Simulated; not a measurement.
# C2H2BrF: rigid scan of one bond length, by script

A script is to give a rigid scan of one bond length; the system is C2H2BrF.

Computed with an electronic-structure code through its Python package. Level of theory: r2SCAN/def2-SVP.

## 1. The system

Bond lengths: C1–C2 1.379 Å, C2–F3 1.374 Å, C2–Br4 1.848 Å, C1–H5 1.091 Å, C1–H6 1.013 Å. Angles: C1–C2–F3 121.2°, C1–C2–Br4 119.0°, F3–C2–Br4 119.8°, C2–C1–H5 114.8°, C2–C1–H6 123.8°, H5–C1–H6 121.3°.

The script holds or builds the structure itself.

## 2. The script

Contents of run_scan.py:

```python
"""Stretching a bond of C2H2BrF, the rest held rigid."""

from dataclasses import dataclass
import warnings

import dft as az
import matplotlib.pyplot as plt
import numpy as np


@dataclass(frozen=True)
class RunConfig:
    basis_set: str = "def2-SVP"
    functional: str = "r2SCAN"


opts = RunConfig()

warnings.simplefilter("ignore", az.DeckWarning)

geometry_ang = [
    ("C", (0.6366, 0.1021, 0.4547)),
    ("C", (-0.5127, -0.0521, -0.2922)),
    ("F", (-1.626, 0.717, -0.0522)),
    ("Br", (-0.5401, -1.3109, -1.6451)),
    ("H", (0.5941, 0.8973, 1.2004)),
    ("H", (1.4902, -0.4174, 0.2883)),
]
molecule = az.Crystal.molecule()
for symbol, xyz in geometry_ang:
    molecule = molecule.atom(symbol, xyz)

symbols = [site.symbol for site in molecule.cartesian_sites]
start = np.array([site.position_ang for site in molecule.cartesian_sites])
axis = (start[0] - start[1]) / np.linalg.norm(start[0] - start[1])
moving = [0, 4, 5]
lengths, energies = [1.214, 1.269, 1.324, 1.379, 1.434, 1.49, 1.545, 1.628], []
for length in lengths:
    xyz = start.copy()
    xyz[moving] += (length - np.linalg.norm(start[0] - start[1])) * axis
    point = az.Crystal.molecule()
    for symbol, place in zip(symbols, xyz):
        point = point.atom(symbol, place.tolist())
    calculation = point.calculation()
    calculation = calculation.basis(gaussian=opts.basis_set).functional(opts.functional)
    calculation = calculation.accuracy("medium")
    r = calculation.run().report
    energies.append(r["free_energy_ev"])
    print(f"r = {length:6.3f} A  E = {energies[-1]:.5f} eV  <S^2> = {abs(r['mean_field']['state']['spin_squared']):.3f}")

# quartic fit about the minimum
fit = np.polynomial.Polynomial.fit(lengths, np.array(energies) - min(energies), 4).convert()
roots = [r.real for r in fit.deriv().roots() if abs(r.imag) < 1e-9 and fit.deriv(2)(r.real) > 0]
r_e = min(roots, key=lambda r: abs(r - lengths[int(np.argmin(energies))]))
print(f"minimum of the fit at {r_e:.4f} A, force constant {fit.deriv(2)(r_e):.2f} eV/A^2")
plt.figure(figsize=(4.5, 3))
plt.plot(lengths, np.array(energies) - min(energies), "o-")
plt.xlabel("bond length (A)")
plt.ylabel("E - E(min) (eV)")
plt.tight_layout()
plt.savefig("scan.png", dpi=100)
```

## 3. The calls as engine input

The engine receives this input (first run):

```yaml
crystal:
  periodic: [false, false, false]
  atoms:
    - { symbol: C, position_ang: [0.4988482301507132, 0.08361803453340291, 0.36517872887807157] }
    - { symbol: C, position_ang: [-0.5127, -0.0521, -0.2922] }
    - { symbol: F, position_ang: [-1.626, 0.717, -0.0522] }
    - { symbol: Br, position_ang: [-0.5401, -1.3109, -1.6451] }
    - { symbol: H, position_ang: [0.45634823015071313, 0.8788180345334029, 1.1108787288780715] }
    - { symbol: H, position_ang: [1.3524482301507132, -0.4358819654665971, 0.1987787288780716] }
accuracy: medium
basis:
  gaussian:
    orbitals: def2-SVP
hamiltonian:
  xc: r2scan
```

## 4. Launch

Launch:

```sh
$ python run_scan.py
```

What it wrote:

```text
r =  1.214 A  E = -74853.12603 eV  <S^2> = 0.000
r =  1.269 A  E = -74853.53452 eV  <S^2> = 0.000
r =  1.324 A  E = -74853.67776 eV  <S^2> = 0.000
r =  1.379 A  E = -74853.62480 eV  <S^2> = 0.000
r =  1.434 A  E = -74853.42861 eV  <S^2> = 0.000
r =  1.490 A  E = -74853.12376 eV  <S^2> = 0.000
r =  1.545 A  E = -74852.75286 eV  <S^2> = 0.000
r =  1.628 A  E = -74852.11063 eV  <S^2> = 0.000
minimum of the fit at 1.3344 A, force constant 61.54 eV/A^2
```

Wall time 28 s (1 thread of Arm Neoverse V2, shared host); peak memory 0.23 GiB.

## 5. Inputs of later runs

The engine's inputs for some of the other runs:

Run 2, against run 1:

```diff
@@ -4 +4 @@
-    - { symbol: C, position_ang: [0.4988482301507132, 0.08361803453340291, 0.36517872887807157] }
+    - { symbol: C, position_ang: [0.5446761977440322, 0.08976670990353236, 0.3949611259853977] }
@@ -8,2 +8,2 @@
-    - { symbol: H, position_ang: [0.45634823015071313, 0.8788180345334029, 1.1108787288780715] }
-    - { symbol: H, position_ang: [1.3524482301507132, -0.4358819654665971, 0.1987787288780716] }
+    - { symbol: H, position_ang: [0.5021761977440321, 0.8849667099035323, 1.1406611259853976] }
+    - { symbol: H, position_ang: [1.3982761977440321, -0.4297332900964676, 0.2285611259853977] }
```

Run 3, against run 1:

```diff
@@ -4 +4 @@
-    - { symbol: C, position_ang: [0.4988482301507132, 0.08361803453340291, 0.36517872887807157] }
+    - { symbol: C, position_ang: [0.5905041653373513, 0.09591538527366185, 0.42474352309272395] }
@@ -8,2 +8,2 @@
-    - { symbol: H, position_ang: [0.45634823015071313, 0.8788180345334029, 1.1108787288780715] }
-    - { symbol: H, position_ang: [1.3524482301507132, -0.4358819654665971, 0.1987787288780716] }
+    - { symbol: H, position_ang: [0.5480041653373512, 0.8911153852736619, 1.170443523092724] }
+    - { symbol: H, position_ang: [1.4441041653373512, -0.4235846147263381, 0.25834352309272396] }
```

Run 4, against run 1:

```diff
@@ -4 +4 @@
-    - { symbol: C, position_ang: [0.4988482301507132, 0.08361803453340291, 0.36517872887807157] }
+    - { symbol: C, position_ang: [0.6363321329306703, 0.1020640606437913, 0.45452592020005006] }
@@ -8,2 +8,2 @@
-    - { symbol: H, position_ang: [0.45634823015071313, 0.8788180345334029, 1.1108787288780715] }
-    - { symbol: H, position_ang: [1.3524482301507132, -0.4358819654665971, 0.1987787288780716] }
+    - { symbol: H, position_ang: [0.5938321329306702, 0.8972640606437913, 1.20022592020005] }
+    - { symbol: H, position_ang: [1.48993213293067, -0.4174359393562087, 0.28812592020005007] }
```

## 6. The runs side by side

One row for each of the 8 runs:

```
run  distance (Å)  energy from run 3 (eV)  SCF cycles  CPU time (s)
  1          1.21                  0.5517          18           3.3
  2          1.27                  0.1432          18           3.4
  3          1.32                  0.0000          17           3.3
  4          1.38                  0.0530          18           3.4
  5          1.43                  0.2492          19           3.3
  6          1.49                  0.5540          18           3.3
  7          1.54                  0.9249          18           3.4
  8          1.63                  1.5671          17           3.2
```

## 7. Results

| quantity | value |
| --- | --- |
| bond length at the fit's minimum | 1.3344 Å |
| runs compared | 8 |
| range of energy | 1.567 eV |
| lowest point, distance (Å) | 1.32 |

**Reading.** The curve has its lowest point inside the range, at 1.32. The ends stand 0.552 and 1.57 eV above it. The distance scanned is the script's pair 1, 0. Notes:
- The rest of the molecule is held rigid at a force-field or estimated start geometry, and the basis set is modest; single-reference methods fail as a bond breaks.
- The orbitals are restricted, so S² is zero by construction.
- Toward dissociation an unrestricted state lies under the restricted one, by 1 to 2 eV or more.
